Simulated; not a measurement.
# CH8GeS (built from SMILES [CH3][GeH2][SH].[H][H]): search for a transition state

Wanted: the transition state of a four-centre ligand exchange (form Ge1–H7, S2–H6 and break Ge1–S2, H6–H7). The guess is relaxed with those distances held, a saddle search follows, and vibrations and two downhill relaxations check it.

Method: PBE0-D4, def2-SVP first, then def2-TZVP; program: unnamed code, Gaussian basis.

152 further runs of the same task are left out: 152 set aside as unsound or not needed.

## 1. The system as given

The guess: 11 atoms, charge 0, spin multiplicity 1.

Atoms are counted from 1 here; the program's logs count them from 0.

Bond lengths: Ge1–S2 2.538 Å, Ge1–H3 1.556 Å, Ge1–H4 1.522 Å, Ge1–C5 1.979 Å, S2–H6 1.509 Å, S2–H8 1.328 Å, C5–H9 1.087 Å, C5–H10 1.085 Å, C5–H11 1.087 Å. Angles: S2–Ge1–H3 88.5°, S2–Ge1–H4 113.0°, S2–Ge1–C5 113.8°, H3–Ge1–H4 101.3°, H3–Ge1–C5 105.1°, H4–Ge1–C5 126.2°, Ge1–S2–H6 64.2°, Ge1–S2–H8 92.4°, H6–S2–H8 89.9°, Ge1–C5–H9 109.8°, Ge1–C5–H10 110.8°, Ge1–C5–H11 109.3°, H9–C5–H10 109.9°, H9–C5–H11 108.6°, H10–C5–H11 108.4°.

Coordinates:

```xyz
11
charge 0, multiplicity 1
Ge   -0.56600   -0.28600    0.24830
S     1.53690   -1.70050    0.11640
H    -1.33240   -1.43180   -0.47360
H    -1.21570   -0.31410    1.62420
C    -0.58880    1.23030   -1.02350
H     1.68140   -0.37390    0.82180
H     0.96270    0.63830    1.21200
H     1.28130   -2.28890    1.27920
H    -1.50070    1.20100   -1.61410
H    -0.52080    2.17570   -0.49580
H     0.26230    1.14980   -1.69490
```

Distances that are to change: Ge1–H7 2.03 Å, S2–H6 1.51 Å, Ge1–S2 2.54 Å, H6–H7 1.30 Å.

## 2. Relaxing the guess with the reacting distances held

hold/in.yaml

```yaml
crystal:
  periodic: [false, false, false]
  atoms:
    - {symbol: Ge, position_ang: [-0.566000, -0.286000, 0.248300]}
    - {symbol: S, position_ang: [1.536900, -1.700500, 0.116400]}
    - {symbol: H, position_ang: [-1.332400, -1.431800, -0.473600]}
    - {symbol: H, position_ang: [-1.215700, -0.314100, 1.624200]}
    - {symbol: C, position_ang: [-0.588800, 1.230300, -1.023500]}
    - {symbol: H, position_ang: [1.681400, -0.373900, 0.821800]}
    - {symbol: H, position_ang: [0.962700, 0.638300, 1.212000]}
    - {symbol: H, position_ang: [1.281300, -2.288900, 1.279200]}
    - {symbol: H, position_ang: [-1.500700, 1.201000, -1.614100]}
    - {symbol: H, position_ang: [-0.520800, 2.175700, -0.495800]}
    - {symbol: H, position_ang: [0.262300, 1.149800, -1.694900]}
basis:
  gaussian: {orbitals: def2-SVP}
hamiltonian: {xc: pbe0, dispersion: d4}
relax: {f_tol: 0.04, max_steps: 150, escape_saddle: false, constraints: [{distance: [0, 6]}, {distance: [1, 5]}, {distance: [0, 1]}, {distance: [5, 6]}]}
```

Started as:

```sh
> dft run in.yaml --threads 4 --pin off --events-out ev --progress --plain --max-ram 9574MiB
```

The runs that follow: A starting Hessian; Saddle search in the small basis; Saddle search in triple zeta; Vibrations at the point found; Relaxing after a step of 0.30 Å one way along the mode; Relaxing after a step of 0.30 Å the other way along the mode.

**Question.** What will these runs give? Wanted: imaginary mode; barrier from the start side; barrier from the end side; energy of the step; pairs that change; zero-point energy at the saddle.

**Answer**, as computed:

| quantity | value |
| --- | --- |
| imaginary mode | 1277i cm⁻¹ |
| barrier from the start side | 228.0 kJ/mol |
| barrier from the end side | 201.3 kJ/mol |
| energy of the step | +26.8 kJ/mol |
| pairs that change | Ge1–H7 formed, S2–H6 formed, Ge1–S2 broken, H6–H7 broken |
| zero-point energy at the saddle | 2.002 eV |

In words: One imaginary mode, 1277i cm⁻¹, makes this a first-order saddle. It joins the planned start and end. At PBE0-D4/def2-TZVP the electronic barrier is 228.0 kJ/mol, about 92 kT at 298 K, and the step runs 26.8 kJ/mol uphill. With so stiff a mode tunnelling counts: Wigner's rough correction is a factor of 2.6 at 298 K. A step off the saddle overshot and began above it in energy, so the link to its end is likely but not proven.

Timing: 160 of the runs behind this (inputs of 2 to 11 atoms) took 0.05 to 84 s of wall time each (median 1.4 s), on 4 threads of Arm Neoverse V2. For example: PBE0-D4/def2-SVP (5 runs, 11 atoms), 0.85 to 54 s each; PBE0-D4/def2-TZVP relaxation (4 runs, 2 to 9 atoms), 0.1 to 14 s each; PBE0-D4/def2-TZVPP (7 runs, 2 to 11 atoms), 0.1 to 2.1 s each; PBE0-D4/def2-TZVP (2 runs, 11 atoms), 45 to 51 s each; PBE0-D4/def2-TZVP vibrational analysis (7 runs, 2 to 11 atoms), 0.15 to 84 s each. This isn't a like-for-like benchmark. The hosts were shared, so the times are rough. The program was a development build.
